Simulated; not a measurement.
# FeNi2S4: forces, levels, charges and fields

Aim: for FeNi2S4, an amorphous model cell, find its forces and stress, its levels, and how its atoms share the electrons. The atoms and the cell stay fixed.

Method: DFT, PBE, no spin polarisation, plane waves, PAW.

**1. The system as given**

Cell: a = 5.857 Å, b = 5.803 Å, c = 6.830 Å, α = 104.62°, β = 90.29°, γ = 93.53°. Nearest neighbours (Å) of the first eight atoms: Fe1: 5 S at 2.59 to 2.99, 3 Ni at 2.71 to 2.93, 1 Fe at 2.89; Fe2: 5 S at 2.59 to 3.14, 1 Fe at 2.89, 4 Ni at 2.97 to 3.18; Ni3: 4 S at 2.53 to 2.65, 2 Ni at 2.65 to 2.68, 1 Fe at 2.71; Ni4: 4 S at 2.55 to 2.68, 2 Ni at 2.68 to 2.74, 1 Fe at 2.93; Ni5: 5 S at 2.52 to 2.69, 2 Ni at 2.65 to 2.74; Ni6: 3 S at 2.55 to 2.67, 1 Fe at 2.74; S7: 4 S at 2.40 to 2.77, 2 Ni at 2.54 to 2.55, 2 Fe at 2.59 to 2.60; S8: 3 S at 2.40 to 2.43, 2 Ni at 2.53 to 2.55.

As a file:

```cif
data_structure
_symmetry_space_group_name_H-M 'P 1'
_symmetry_Int_Tables_number 1
_cell_length_a 5.8573
_cell_length_b 5.8030
_cell_length_c 6.8301
_cell_angle_alpha 104.622
_cell_angle_beta 90.289
_cell_angle_gamma 93.530
_cell_volume 224.16
loop_
_atom_site_label
_atom_site_type_symbol
_atom_site_fract_x
_atom_site_fract_y
_atom_site_fract_z
_atom_site_occupancy
Fe1 Fe 0.42938 0.78301 0.50479 1
Fe2 Fe 0.22792 0.18593 0.41248 1
Ni1 Ni 0.12775 0.68032 0.18775 1
Ni2 Ni 0.50818 0.44054 0.11982 1
Ni3 Ni 0.08860 0.22826 0.97807 1
Ni4 Ni 0.10546 0.62156 0.73473 1
S1 S 0.43565 0.20218 0.75417 1
S2 S 0.73878 0.84019 0.17064 1
S3 S 0.85567 0.37332 0.32054 1
S4 S 0.72352 0.97675 0.86227 1
S5 S 0.39034 0.97512 0.06491 1
S6 S 0.64925 0.55706 0.72071 1
S7 S 0.87849 0.21755 0.64741 1
S8 S 0.87372 0.79372 0.49424 1
```

The run starts from a saved solution of this cell (checkpoint.read), perhaps found on another mesh.

**2. The calculation**

Contents of input.yaml:

```yaml
crystal:
  lattice:
    - [5.804991, -0.764861, -0.158156]
    - [0.315074, 5.502758, -1.815312]
    - [0.205914, 0.417904, 6.814158]
  atoms:
    - { symbol: Fe, position: [0.429381, 0.783006, 0.504794] }
    - { symbol: Fe, position: [0.22792, 0.185931, 0.412479] }
    - { symbol: Ni, position: [0.12775, 0.680319, 0.187754] }
    - { symbol: Ni, position: [0.508183, 0.440536, 0.119819] }
    - { symbol: Ni, position: [0.088603, 0.228263, 0.97807] }
    - { symbol: Ni, position: [0.105462, 0.621563, 0.734733] }
    - { symbol: S, position: [0.435649, 0.20218, 0.75417] }
    - { symbol: S, position: [0.738777, 0.840194, 0.170641] }
    - { symbol: S, position: [0.855667, 0.373322, 0.32054] }
    - { symbol: S, position: [0.723523, 0.976746, 0.862266] }
    - { symbol: S, position: [0.390345, 0.975119, 0.064913] }
    - { symbol: S, position: [0.649248, 0.557059, 0.72071] }
    - { symbol: S, position: [0.878492, 0.217548, 0.647414] }
    - { symbol: S, position: [0.873725, 0.793718, 0.494243] }
kpoints:
  mp_grid: { grid: [3, 3, 3], shift: [0.5, 0.5, 0.0] }
magnetization:
  spin_polarized: false
scf:
  occupations: { method: fermi_dirac }
  lower_state_search: "off"
  max_iter: 200
hamiltonian:
  pseudopotentials: { kind: paw }
  xc: pbe
basis:
  ecutwfc: 420
  fft_grid_basis: typed
output:
  forces: true
  stress: true
  eigenvalues: true
  populations: true
  elf: true
  write_potential: true
  volumetric_format: npy
  dos:
    e_range: [-12, 8]
    de: 0.05
    projected: { site_lists: { Fe: [Fe], Ni: [Ni], S: [S] } }
checkpoint:
  read: saved_state
```

The run is started by

```bash
> dft run input.yaml --threads 2 --pin off --max-ram 2560MiB --backend cpu --events-out ev --progress --plain --runs-dir out
```

Standard output:

```text
Warning: checkpoint.read: basis.xc_grid differs: saved 1, current 2 (points along each axis for each point of the dense box; where the key is left out runs that use forces, runs that use the stress, dielectric runs by a finite field, finite-displacement phonons, runs of phonons.displacement_patterns under a GGA or a meta-GGA, phonons by method: dfpt, dielectric runs by the response, runs on support functions, runs on PAW files under a meta-GGA or a hybrid on one, runs at kind: all_electron or under a hybrid on a GGA, runs under a text's formulas of a gradient, and runs on PAW files that evaluate rPW86 or Becke's exchange or LYP's correlation can take a finer level, which can go by the root key accuracy; a number is taken as typed: the saved number, typed, holds this deck to the state's level, where the deck is accepted there); the SCF iterates at this deck's level from the saved density; a trajectory continued from that state goes on on another energy surface; basis.xc_grid: 1, typed and accepted, keeps it on the saved one
Warning: RAYON_NUM_THREADS=2 ignored (pool sized by the plan → 2); use --threads N
Engine: dft, aarch64-unknown-linux-gnu
Pseudopotentials: kind: paw
Pseudopotential: Fe, paw, valence charge 16, recommended cutoff 420 eV (normal), Fe.paw
Pseudopotential: Ni, paw, valence charge 18, recommended cutoff 420 eV (normal), Ni.paw
Pseudopotential: S, paw, valence charge 6, recommended cutoff 420 eV (normal), S.paw
Functional definition: PBE
  parameter kappa = 0.804
  parameter beta = 0.06672455060314922
  exchange = pbe_x(kappa = kappa, mu = beta*pi^2/3)
  correlation = pbe_c(beta = beta)
Crystal: 14 atoms, lattice volume = 224.158 Å³
Basis set: ecut = 420 eV, 4385 PW (Γ), exchange–correlation on 80×80×96 points (8 copies of the dense FFT grid, shifted against one another)
Bands: 92, of which v1, the nominal top of the filled ones, is band 76 counted from 1 (75 counted from 0)
Symmetry: 1 space group operations
Space group: P1 (ITA 1), of the structure as read, at distance tolerance 6.1e-5 Å
k-points: 14 of 27 (time reversal used)
Non-local potential: Fe, projectors of the file, l = 0: 3, l = 1: 2, l = 2: 3, l = 3: 1
Non-local potential: Ni, projectors of the file, l = 0: 3, l = 1: 2, l = 2: 3, l = 3: 1
Non-local potential: S, projectors of the file, l = 0: 2, l = 1: 2, l = 2: 2
PAW form: soft (Blöchl's): semilocal exchange-correlation on the pseudo side does not see the compensation charge
PAW one-centre angular grid: Fe, 590 points (default); XC on 64 Gauss nodes
PAW one-centre angular grid: Ni, 590 points (default); XC on 64 Gauss nodes
PAW one-centre angular grid: S, 110 points (default); XC on 64 Gauss nodes
Initial density: read from a saved state, or passed on in memory by an earlier SCF of this step, an earlier step, the calling program or the single point that the run made first
Initial wavefunctions: pseudopotential atomic-orbital guess
Functional: x = pbe(κ = 0.804, μ = 0.2195149727645171), c = pbe(β = 0.06672455060314922)
iter 1 solved again at ethr=4.50e-5 eV; its pass at ethr=3.10e-3 eV (dr2=6.84e-2 eV) is discarded
SCF iter   1: F=—  HF=-39524.919971 eV  |F-HF|=—  |Δ(HF+E_count)|=         —  Δρ=4.69e-3  dr2=5.63e-2  ethr=4.50e-5  ⟨swp⟩=2.0  Hψ=6222  notcnv=0
preconditioner: auto → Kerker (q_TF=auto, 2.557 Å⁻¹)  [metal: Δε(μ)=0.036 eV  Ē_g=5.963 eV  σ=0.100 eV  W_gap=0.09  n_scr=68 (ndim 8)  ℏωp=25.3 eV  f_vac=0.001  D(μ)=22.44/eV (n_scr^D=280)]
SCF iter   2: F=—  HF=-39524.926217 eV  |F-HF|=—  |Δ(HF+E_count)|=   6.25e-3  Δρ=2.25e-3  dr2=1.40e-2  ethr=3.70e-5  ⟨swp⟩=1.0  Hψ=1288  notcnv=0
SCF iter   3: F=—  HF=-39524.928693 eV  |F-HF|=—  |Δ(HF+E_count)|=   2.48e-3  Δρ=8.72e-4  dr2=9.65e-4  ethr=9.23e-6  ⟨swp⟩=1.0  Hψ=1288  notcnv=0
SCF iter   4: F=—  HF=-39524.928610 eV  |F-HF|=—  |Δ(HF+E_count)|=   8.38e-5  Δρ=1.98e-4  dr2=1.03e-4  ethr=6.35e-7  ⟨swp⟩=1.0  Hψ=1288  notcnv=0
SCF iter   5: F=—  HF=-39524.928586 eV  |F-HF|=—  |Δ(HF+E_count)|=   2.33e-5  Δρ=9.63e-5  dr2=2.14e-5  ethr=6.80e-8  ⟨swp⟩=1.2  Hψ=1291  notcnv=0
SCF iter   6: F=—  HF=-39524.928628 eV  |F-HF|=—  |Δ(HF+E_count)|=   4.15e-5  Δρ=5.92e-5  dr2=4.14e-6  ethr=1.41e-8  ⟨swp⟩=1.0  Hψ=1288  notcnv=0
SCF iter   7: F=—  HF=-39524.928627 eV  |F-HF|=—  |Δ(HF+E_count)|=   5.73e-7  Δρ=1.90e-5  dr2=7.72e-7  ethr=2.73e-9  ⟨swp⟩=1.2  Hψ=1291  notcnv=0
SCF iter   8: F=—  HF=-39524.928627 eV  |F-HF|=—  |Δ(HF+E_count)|=   9.74e-8  Δρ=8.55e-6  dr2=1.63e-7  ethr=5.08e-10  ⟨swp⟩=2.4  Hψ=2269  notcnv=0
SCF iter   9: F=-39524.928627 eV  HF=-39524.928627 eV  |F-HF|=4.58e-8  |Δ(HF+E_count)|=   1.53e-8  Δρ=7.88e-6  dr2=7.15e-8  ethr=6.58e-11  ⟨swp⟩=7.0  Hψ=7956  notcnv=0
SCF 1 converged in 9 iterations: F = -39524.928627 eV  dr2 = 7.15e-8
SCF converged after 9 iterations
Free energy (F): -39524.928627 eV
Harris-Foulkes:  -39524.928627 eV  (|F-HF|=4.58e-8)
Internal energy: -39524.198721 eV  (E = F + TS)
E sigma→0 (E₀):  -39524.563674 eV
Entropy (-TS):   -0.729906 eV (-52.136 meV/atom)
Fermi energy:    10.302977 eV
--- Per-component energies (eV) ---
  E_band       = -2178.826305
  E_kinetic    = 2659.248377
  E_local      = -26250.710871  (includes V_loc(G=0)·N_el)
  E_nonlocal   = 3265.320318
  E_hartree    = 11183.155587
  E_xc         = -1329.685509
  E_vxc        = -1411.321784  (∫ρ·V_xc dr)
  E_paw        = -14090.536060  (= ΣΔE_a)
  E_vpaw       = -2807.673987  (= ΣTr[D̂ρ^β])
  E_aug_tail   = 0.003732  (compensation charges beyond the density's cutoff)
  E_ewald      = -14960.994294
  E_smearing   = -0.729906  (= −TS)
  E_closure    = -0.000000  (closes the sum)
  Σ components = -39524.928627   (vs F -39524.928627, Δ=0.00e0)
--- Forces (eV/Å), atoms counted from 1 ---
  atom   1  Fe     0.53687495    -0.05929225     0.37871725
  atom   2  Fe    -0.45230735     0.07907604     0.17645360
  atom   3  Ni     0.00462231     0.61389014     0.39761183
  atom   4  Ni     0.11114248     0.21520539     0.47787783
  atom   5  Ni     0.42312606    -0.03247796    -0.16595363
  atom   6  Ni    -0.29334948    -0.17324751    -0.38255191
  atom   7  S     -2.76060297     0.12585985    -1.59735700
  atom   8  S      0.14263361    -1.30674022     0.66786676
  atom   9  S      1.02994244    -0.58601513    -2.18984278
  atom  10  S      1.43653125     0.10696534     0.88021142
  atom  11  S     -3.11945785     0.95206125     2.33424712
  atom  12  S     -1.08178127     0.94994303    -0.08168368
  atom  13  S      2.95985334     0.14765755    -0.64221338
  atom  14  S      1.06275600    -1.03286283    -0.25338458
  max |Σ_I F_I| component: 2.27e-5 eV/Å
--- Stress (GPa, compression-positive) ---
      -11.960152      -0.366698      -1.791021
       -0.366697      -8.180154      -1.763217
       -1.791020      -1.763211      -6.037795
  P = ⅓ Tr σ = -8.7260 GPa (-87.260 kbar)
--- Band table (eV; the first three rows and the last of 14) ---
  k-point 0: bands = ["-92.4293", "-92.4233", "-92.2573", "-92.1389", "-76.1450", "-76.1377", "-52.9315", "-52.9197", "-52.8612", "-52.8125", "-52.8028", "-52.7733", "-52.7588", "-52.6704", "-52.6626", "-52.5562", "-52.5558", "-52.4741", "-42.3356", "-42.3226", "-42.2865", "-42.1898", "-42.1783", "-42.1095", "-6.7843", "-4.7710", "-4.5483", "-3.5361", "-2.8250", "-2.2356", "-1.8936", "-1.5665", "2.8331", "3.0360", "3.5199", "3.7884", "4.3647", "4.5390", "5.1811", "5.4450", "5.8012", "6.1310", "6.3132", "6.7519", "6.9435", "7.1944", "7.6341", "7.9235", "7.9583", "8.1146", "8.2852", "8.3723", "8.5251", "8.6862", "8.7967", "8.8352", "8.9163", "9.0182", "9.1431", "9.1645", "9.1878", "9.2629", "9.3670", "9.3896", "9.4648", "9.5133", "9.5595", "9.5973", "9.6824", "9.7490", "9.8138", "9.8623", "10.0346", "10.0817", "10.1606", "10.2351", "10.3770", "10.4423", "10.5814", "10.7178", "10.8666", "11.0278", "11.2426", "11.4615", "11.8728", "12.3283", "12.6016", "13.0154", "13.2053", "13.8051", "14.8550", "15.1654"]
  k-point 1: bands = ["-92.4293", "-92.4233", "-92.2573", "-92.1389", "-76.1450", "-76.1377", "-52.9315", "-52.9197", "-52.8612", "-52.8125", "-52.8028", "-52.7733", "-52.7588", "-52.6704", "-52.6626", "-52.5562", "-52.5558", "-52.4741", "-42.3356", "-42.3226", "-42.2865", "-42.1898", "-42.1783", "-42.1095", "-6.6489", "-5.3275", "-4.3655", "-3.3593", "-2.7218", "-2.1942", "-1.9022", "-1.4570", "2.6032", "2.9023", "3.5040", "3.7740", "4.2998", "4.8240", "5.0822", "5.3441", "5.5395", "6.2207", "6.4459", "6.7842", "6.9385", "7.1381", "7.5717", "7.7426", "8.1072", "8.2269", "8.3869", "8.5076", "8.5568", "8.7147", "8.8006", "8.8867", "8.9223", "9.0780", "9.0988", "9.1730", "9.2439", "9.2671", "9.3253", "9.3795", "9.4353", "9.5245", "9.5740", "9.6251", "9.6955", "9.7860", "9.8527", "9.9203", "10.0147", "10.0700", "10.1597", "10.2461", "10.3280", "10.4402", "10.5798", "10.6241", "10.8284", "11.1225", "11.3667", "11.7254", "11.7847", "12.0201", "12.3264", "12.8865", "13.5184", "14.0903", "14.2570", "15.1917"]
  k-point 2: bands = ["-92.4293", "-92.4233", "-92.2573", "-92.1389", "-76.1450", "-76.1377", "-52.9315", "-52.9197", "-52.8612", "-52.8125", "-52.8028", "-52.7733", "-52.7588", "-52.6704", "-52.6626", "-52.5562", "-52.5558", "-52.4741", "-42.3356", "-42.3226", "-42.2865", "-42.1898", "-42.1783", "-42.1095", "-6.6706", "-5.3198", "-4.1961", "-3.2269", "-3.1624", "-2.1639", "-1.9982", "-1.2525", "2.6894", "2.9887", "3.3759", "3.6636", "4.5568", "4.6278", "5.0184", "5.5311", "5.8466", "6.0638", "6.4764", "6.6342", "6.7748", "7.1729", "7.4781", "7.8706", "8.0615", "8.2565", "8.3658", "8.4618", "8.5364", "8.7281", "8.8262", "8.8782", "8.9574", "9.0503", "9.0790", "9.1759", "9.2112", "9.2590", "9.3301", "9.3862", "9.4661", "9.5305", "9.5791", "9.6081", "9.6811", "9.7632", "9.8327", "9.9548", "9.9773", "10.0765", "10.2061", "10.2271", "10.3186", "10.3862", "10.4868", "10.6048", "10.7288", "11.2659", "11.4133", "11.5765", "11.7542", "12.1038", "12.3197", "13.0813", "13.4439", "14.0154", "14.4580", "15.2204"]
  k-point 13: bands = ["-92.4293", "-92.4233", "-92.2573", "-92.1389", "-76.1450", "-76.1377", "-52.9315", "-52.9197", "-52.8612", "-52.8125", "-52.8028", "-52.7733", "-52.7588", "-52.6704", "-52.6627", "-52.5562", "-52.5558", "-52.4741", "-42.3355", "-42.3227", "-42.2865", "-42.1898", "-42.1784", "-42.1096", "-6.1962", "-5.3376", "-5.0009", "-3.7161", "-3.0202", "-2.4608", "-1.4760", "-0.5899", "2.5287", "3.1778", "3.7502", "3.8487", "4.3824", "4.5746", "5.2336", "5.6445", "5.7248", "6.0583", "6.2034", "6.4211", "6.8670", "7.1446", "7.3471", "7.7674", "7.9391", "8.1551", "8.1885", "8.4240", "8.5417", "8.6105", "8.6893", "8.8632", "8.9676", "9.0300", "9.1264", "9.1523", "9.1934", "9.2722", "9.3624", "9.3909", "9.4827", "9.5678", "9.6533", "9.6916", "9.7341", "9.7847", "9.8630", "9.9619", "10.0187", "10.0585", "10.1541", "10.2426", "10.3432", "10.4309", "10.5484", "10.6755", "10.8773", "10.9706", "11.2956", "11.7089", "11.9528", "12.5407", "12.6786", "12.8303", "13.4481", "13.8517", "14.3583", "14.9000"]
--- Löwdin populations: 14 sites ---
  site symbol       q [e]
     0     Fe     15.6388
     1     Fe     15.5579
     2     Ni     17.6059
     3     Ni     17.5581
     4     Ni     17.5208
     5     Ni     17.5860
     6      S      6.1497
     7      S      6.1619
     8      S      6.2709
     9      S      5.8985
    10      S      6.2249
    11      S      6.0532
    12      S      6.0421
    13      S      5.9720
  spilling = 0.011574 (of n_electrons = 152.000000)
```

It took 44 s on 2 threads of an Arm CPU, shared host; peak memory 0.67 GiB.

**3. Forces on the atoms, stress on the cell**

Sizes of the largest forces and where they point against the nearest neighbour:

```
atom  force (eV/Å)  nearest  distance (Å)             direction
 S11         4.011      S10          2.40  (others are as near)
  S7         3.192      S12          2.40                across
 S13         3.032      S12          2.40                across
  S9         2.490      S14          2.42                across
 S10         1.688      S12          2.39  (others are as near)
 S14         1.503      S13          2.42  (others are as near)
  S8         1.474      S11          2.40          away from it
 S12         1.442      S10          2.39  (others are as near)
```

Principal stresses (compression positive): -12.63, -8.78, -4.77 GPa; their mean, the pressure, is -8.73 GPa.

**4. Total and projected density of states**

States per cell by energy window, from dos.tsv and pdos.tsv (tetrahedra; eV from the Fermi level):

```
from    to  total  Fe d  Ni s   Ni d   S p
-8.0  -7.0   4.00  0.03  0.14   0.06  3.49
-7.0  -6.0   4.21  0.05  0.24   0.09  3.51
-6.0  -5.0   5.79  0.12  0.33   0.22  4.60
-5.0  -4.0   6.10  0.21  0.24   0.43  4.67
-4.0  -3.0   7.91  0.43  0.34   1.10  5.40
-3.0  -2.0   8.45  0.63  0.42   3.15  3.54
-2.0  -1.0  22.50  3.21  0.38  14.85  2.96
-1.0   0.0  29.08  9.19  0.26  15.57  3.02
 0.0   1.0  12.06  4.65  0.23   2.65  3.83
 1.0   2.0   7.23  0.76  0.60   0.85  4.03
 2.0   3.0   4.91  0.22  0.72   0.30  2.55
 3.0   4.0   3.88  0.12  0.81   0.13  1.22
```

**5. How the electrons are shared**

By element, from the tables in the log (a charge is positive for electrons lost):

```
element  atoms  Löwdin charge (e)
     Fe      2     +0.36 to +0.44
     Ni      4     +0.39 to +0.48
      S      8     -0.27 to +0.10
```

The Löwdin projection spills 1.2 % of the electrons and depends on the orbitals chosen; where it disagrees with Bader's partition, neither is an observable.

**6. Fields in real space**

Maps in the plane spanned by a and c at height 0.202 along b (axes of the input's cell), one cell: a runs left to right (18 points from zero), c bottom to top (21 points), 90° apart. Near the nuclei they are pseudo-fields.

Valence density. Ten steps from '0' (0.03 e/Å³) to '9' (35.00 e/Å³), finer at the low end (step k begins (100^(k/10) - 1)/99 of the way up):
```
699621000000000002
466411111110000001
122111222211000001
110011232321001111
110012320221111222
210001222221112333
210001233221123212
210001122110123212
210011111000012333
111232100000001222
112576310000000111
014798510000000000
013797410000000110
001454200000001111
000111100000001111
000000000000001111
000000000000000110
000000011000000000
122100011000000000
356310011000000001
599621000000000002
```

ELF. Ten even steps from '0' (0.01) to '9' (0.90):
```
366411222211244312
233212577642243211
122126999984222221
311148974896113565
741159810496137899
962148841685269878
983137998883389205
983125899851399306
972111356520399879
741132112100268998
312576211000023454
113798521000012222
213687411000135654
411354101000267876
520121011100368887
521111233200257877
321122344210135665
111123454310012332
111112444311001111
233211333211011111
366321221111133211
```

Atoms within 0.2 Å of the plane, in fractions of a and c: Fe at (0.23, 0.41), Ni at (0.09, 0.98), S at (0.44, 0.75), S at (0.88, 0.65).

Along short contacts, where the density is least:

```
contact  length (Å)  minimum at (fraction)  density (e/Å³)   ELF
S10–S12       2.394                   0.50           0.520  0.51
Ni5–S10       2.519                   0.47           0.337  0.27
 Fe1–S7       2.591                   0.45           0.301  0.20
Ni3–Ni5       2.648                   0.50           0.234  0.24
```

**7. Results**

| quantity | value |
| --- | --- |
| largest force | 4.011 eV/Å on S11 |
| pressure | -8.7 GPa |
| formation energy (elements from separate runs) | 0.84 eV/atom |
| character | not settled: levels touch at the Fermi level |

Counted by bands, filled and empty levels lie 0.04 eV apart on this mesh, so the states at the Fermi level come from bands that touch or from narrow, localised levels; whether the cell conducts is not settled here. Forces reach 4.0 eV/Å, so the geometry is far from rest and the levels are not those of the relaxed cell. The pressure of -8.7 GPa says the cell is too large, and unequal principal stresses would change its shape. With forces up to 4.01 eV/Å (on S11), a relaxation would move the atoms. The geometry is far from any minimum; its shortest contact is 2.39 Å. Against the elements' reference phases (Fe bcc, Ni fcc, alpha-S8 (Fddd); separate runs with the same functional) the formation energy is 0.84 eV per atom, so at this geometry and without moments it is not bound against them.

Keep in mind: no spin polarisation, so a magnetic state may lie lower; the k mesh is coarse for a cell without a gap.
